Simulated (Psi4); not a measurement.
# MP2/def2-SVP run of CH5FOSi (SMILES CO[SiH2]F)

Aim: the vertical ionisation energy of CH5FOSi at MP2/def2-SVP, from 2 runs. 

The calculation is run with Psi4 1.11.

10 further runs of the same task are left out: 9 that didn't finish, 1 set aside as unsound or not needed. Runs told in other sessions of the task aren't counted.

### Step 1. The system as given

CH5FOSi has 9 atoms, charge 0, and is taken as a singlet. As SMILES, `CO[SiH2]F`. The coordinates come from a PBE0-D4/def2-TZVP relaxation. This is one conformer, not always the lowest.

Bond lengths: C1–O2 1.412 Å, O2–Si3 1.623 Å, Si3–F4 1.598 Å, C1–H5 1.094 Å, C1–H6 1.091 Å, C1–H7 1.096 Å, Si3–H8 1.474 Å, Si3–H9 1.483 Å. Some angles: C1–O2–Si3 125.2°, O2–Si3–F4 111.1°, O2–C1–H5 110.6°, O2–C1–H6 108.3°, O2–C1–H7 111.7°, O2–Si3–H8 106.8°, O2–Si3–H9 110.6°, F4–Si3–H8 108.2°, F4–Si3–H9 105.9°, H5–C1–H6 108.8°.

### Step 2. The energy at MP2/def2-SVP

ch5fosi.dat

```
memory 2200 MB

molecule system {
  C     -0.280200     1.150700    -0.688400
  O     -0.743600    -0.064200    -0.138000
  Si     0.168900    -1.127700     0.679900
  F      1.202000    -1.865200    -0.290100
  H      0.189600     0.979000    -1.660800
  H     -1.135900     1.813600    -0.823000
  H      0.443400     1.643500    -0.029000
  H     -0.748200    -2.141700     1.231900
  H      0.992400    -0.434200     1.700300
  symmetry c1
}

set {
  basis           def2-SVP
  reference       rhf
  puream          true
  e_convergence   1e-09
  d_convergence   1e-08
  scf_type        pk
  num_frozen_docc 8
  mp2_type        conv
}

E, wfn = energy("mp2", return_wfn=True)
print_variables()
```

Launch:

```
$ psi4 -n 1 ch5fosi.dat ch5fosi.out
```

ch5fosi.out:

```text
[...]
  Running in c1 symmetry.
[...]
  Nuclear repulsion =  182.271974550983259
[...]
  Multiplicity = 1
[...]
  Nalpha       = 21
  Nbeta        = 21
[...]
    Number of basis functions: 85
[...]
   @RHF iter   1:  -503.75594176385289   -8.19061e-01   5.06898e-03 ADIIS/DIIS
[...]
   @RHF iter  11:  -503.84394583733547   -2.55795e-12   3.67752e-09 DIIS
[...]
    Orbital Energies [Eh]
    ---------------------
    Doubly Occupied:
       1A    -68.821067     2A    -26.273151     3A    -20.558963
       4A    -11.299069     5A     -6.183187     6A     -4.295638
       7A     -4.294292     8A     -4.293146     9A     -1.557286
      10A     -1.353346    11A     -0.938414    12A     -0.767392
      13A     -0.687998    14A     -0.673881    15A     -0.670863
      16A     -0.636116    17A     -0.631714    18A     -0.573510
      19A     -0.505985    20A     -0.479898    21A     -0.466179
[...]
  @RHF Final Energy:  -503.84394583733547
   => Energetics <=
    Nuclear Repulsion Energy =            182.2719745509832592
    One-Electron Energy =               -1060.3096536106095300
    Two-Electron Energy =                 374.1937332222908026
    Total Energy =                       -503.8439458373354682
[...]
 Multipole Moments:
 ------------------------------------------------------------------------------------
     Multipole            Electronic (a.u.)      Nuclear  (a.u.)        Total (a.u.)
 ------------------------------------------------------------------------------------
 L = 1.  Multiply by 2.5417464519 to convert [e a0] to [Debye]
 Dipole X            :          1.9321300           -1.9439440           -0.0118140
 Dipole Y            :         -5.2325562            5.9446443            0.7120881
 Dipole Z            :         -0.3216133            0.5177225            0.1961092
 Magnitude           :                                                    0.7386934
[...]
	SCS-MP2 Total Energy (a.u.)        :  -504.44662945039966
	SOS-MP2 Total Energy (a.u.)        :  -504.44364811988822
	SCSN-MP2 Total Energy (a.u.)       :  -504.10325865104187
[...]
	SOS-PI-MP2 Total Energy (a.u.)     :  -504.48977906470003
[...]
	MP2 Total Energy (a.u.)            :  -504.45259211142252
[...]
```

It took 4.8 s on 1 thread of Intel Xeon Platinum 8375C at 2.90GHz (Ice Lake), shared host; peak memory 0.4 GiB.

### Step 3. The doublet cation, same level

job.py

```python
import psi4

psi4.set_memory(2200000000)
psi4.set_num_threads(1)
psi4.core.set_output_file('psi4.out', False)

m = psi4.geometry("""
1 2
C     -0.52950126     2.17450785    -1.30088746
O     -1.40520035    -0.12132042    -0.26078221
Si     0.31917474    -2.13104415     1.28482479
F      2.27145080    -3.52471717    -0.54820955
H      0.35829207     1.85004188    -3.13845715
H     -2.14653990     3.42720730    -1.55524460
H      0.83790456     3.10576489    -0.05480206
H     -1.41389309    -4.04722644     2.32795361
H      1.87536421    -0.82051908     3.21310133
units bohr
symmetry c1
no_reorient
no_com
""")

psi4.set_options({
    'basis': 'def2-SVP',
    'reference': 'uhf',
    'puream': True,
    'e_convergence': 1e-09,
    'd_convergence': 1e-06,
    'scf_type': 'pk',
    'num_frozen_docc': 8,
    'mp2_type': 'conv',
    'maxiter': 150,
    'guess': 'sap',
    'orbital_optimizer_package': 'ooo',
})

e, wfn = psi4.energy('mp2', molecule=m, return_wfn=True)
print(f'total energy {e:.8f} hartree = {e * 27.211386:.5f} eV')
for k, v in sorted(psi4.core.scalar_variables().items()):
    print(f'{k:45s} {v:18.10f}')
```

Launch:

```
$ python job.py
```

psi4.out:

```text
[...]
  Running in c1 symmetry.
[...]
  Nuclear repulsion =  182.271974624346029
[...]
  Multiplicity = 2
[...]
  Nalpha       = 21
  Nbeta        = 20
[...]
    Number of basis functions: 85
[...]
   @UHF iter   1:  -502.28039871657393   -5.02280e+02   1.71481e-02 ADIIS+DIIS
[...]
   @UHF iter  27:  -503.46099959907656   -2.55113e-10   7.09249e-08 Converged
[...]
   @S^2 Observed:                7.603679072E-01
[...]
    Orbital Energies [Eh]
    ---------------------
    Alpha Occupied:
       1A    -69.059395     2A    -26.482322     3A    -21.010875
       4A    -11.561684     5A     -6.426100     6A     -4.539089
       7A     -4.536085     8A     -4.533963     9A     -1.800086
      10A     -1.760108    11A     -1.254599    12A     -1.085276
      13A     -1.066787    14A     -0.993805    15A     -0.940323
      16A     -0.867871    17A     -0.860361    18A     -0.827907
      19A     -0.809140    20A     -0.792584    21A     -0.695391
    Alpha Virtual:
      22A     -0.049356    23A     -0.037373    24A     -0.000762
      25A      0.030455    26A      0.036865    27A      0.062085
[...]
  @UHF Final Energy:  -503.46099959907701
   => Energetics <=
    Nuclear Repulsion Energy =            182.2719746243460293
    One-Electron Energy =               -1049.0033526395454828
    Two-Electron Energy =                 363.2703784161224121
    Total Energy =                       -503.4609995990770130
  UHF NO Occupations:
  HONO-2 :   19  A 1.9982234
  HONO-1 :   20  A 1.9978639
  HONO-0 :   21  A 1.0000000
  LUNO+0 :   22  A 0.0021361
  LUNO+1 :   23  A 0.0017766
[...]
 Multipole Moments:
 ------------------------------------------------------------------------------------
     Multipole            Electronic (a.u.)      Nuclear  (a.u.)        Total (a.u.)
 ------------------------------------------------------------------------------------
 L = 1.  Multiply by 2.5417464519 to convert [e a0] to [Debye]
 Dipole X            :        -10.5745664           10.0040211           -0.5705453
 Dipole Y            :         46.7202768          -45.9653203            0.7549564
 Dipole Z            :         -3.8945036            3.9546298            0.0601262
 Magnitude           :                                                    0.9482069
[...]
	SCS-MP2 Total Energy (a.u.)        :  -504.02049607013095
	SOS-MP2 Total Energy (a.u.)        :  -504.01869606128713
	SCSN-MP2 Total Energy (a.u.)       :  -503.69701420888538
[...]
	SOS-PI-MP2 Total Energy (a.u.)     :  -504.06159578914946
[...]
	MP2 Total Energy (a.u.)            :  -504.02409608781858
[...]
```

On the terminal:

```text
total energy -504.02409609 hartree = -13715.19423 eV
CURRENT CORRELATION ENERGY                         -0.5630964887
CURRENT ENERGY                                   -504.0240960878
CURRENT REFERENCE ENERGY                         -503.4609995991
HF KINETIC ENERGY                                 503.1755109664
HF POTENTIAL ENERGY                             -1006.6365105655
HF TOTAL ENERGY                                  -503.4609995991
HF VIRIAL RATIO                                     2.0005673739
MP2 CORRELATION ENERGY                             -0.5630964887
MP2 DOUBLES ENERGY                                 -0.5630964887
MP2 OPPOSITE-SPIN CORRELATION ENERGY               -0.4289972786
MP2 SAME-SPIN CORRELATION ENERGY                   -0.1340992101
MP2 SINGLES ENERGY                                  0.0000000000
MP2 TOTAL ENERGY                                 -504.0240960878
NUCLEAR REPULSION ENERGY                          182.2719746243
ONE-ELECTRON ENERGY                             -1049.0033526395
SCF ITERATION ENERGY                             -503.4609995991
SCF ITERATIONS                                     27.0000000000
SCF TOTAL ENERGY                                 -503.4609995991
SCS(N)-MP2 CORRELATION ENERGY                      -0.2360146098
SCS(N)-MP2 TOTAL ENERGY                          -503.6970142089
SCS-MP2 CORRELATION ENERGY                         -0.5594964711
SCS-MP2 TOTAL ENERGY                             -504.0204960701
SCS-MP2-VDW CORRELATION ENERGY                     -0.6161661217
SCS-MP2-VDW TOTAL ENERGY                         -504.0771657208
SOS-MP2 CORRELATION ENERGY                         -0.5576964622
SOS-MP2 TOTAL ENERGY                             -504.0186960613
SOS-PI-MP2 CORRELATION ENERGY                      -0.6005961901
SOS-PI-MP2 TOTAL ENERGY                          -504.0615957891
TWO-ELECTRON ENERGY                               363.2703784161
XC GRID RADIAL POINTS                              75.0000000000
XC GRID SPHERICAL POINTS                          302.0000000000
XC GRID TOTAL POINTS                           194478.0000000000
```

Wall time 6.9 s (1 thread of Intel Xeon Platinum 8375C at 2.90GHz (Ice Lake), shared host); peak memory 0.38 GiB.

### Step 4. Outcome

At MP2/def2-SVP, 8 core orbitals frozen:

```
                                                                  quantity          value
                                             singlet CH5FOSi: total energy  -504.45259 Eh
                      singlet CH5FOSi: HOMO energy (Hartree–Fock orbitals)      -12.69 eV
                      singlet CH5FOSi: LUMO energy (Hartree–Fock orbitals)        4.67 eV
                    singlet CH5FOSi: HOMO–LUMO gap (Hartree–Fock orbitals)       17.36 eV
              singlet CH5FOSi: correlation energy (8 core orbitals frozen)     -608.6 mEh
                                              doublet cation: total energy  -504.02410 Eh
doublet cation: HOMO energy (Hartree–Fock orbitals) (highest over α and β)      -18.81 eV
 doublet cation: LUMO energy (Hartree–Fock orbitals) (lowest over α and β)       -8.02 eV
               doublet cation: correlation energy (8 core orbitals frozen)     -563.1 mEh
                         doublet cation: ⟨S²⟩ of the reference determinant          0.760
                        vertical ionisation energy (to the doublet cation)      11.660 eV
```

In words: The vertical ionisation energy comes to 11.66 eV (269 kcal/mol). With no_com the log's rotational constants are taken about the origin, not the centre of mass, so they aren't the molecule's.
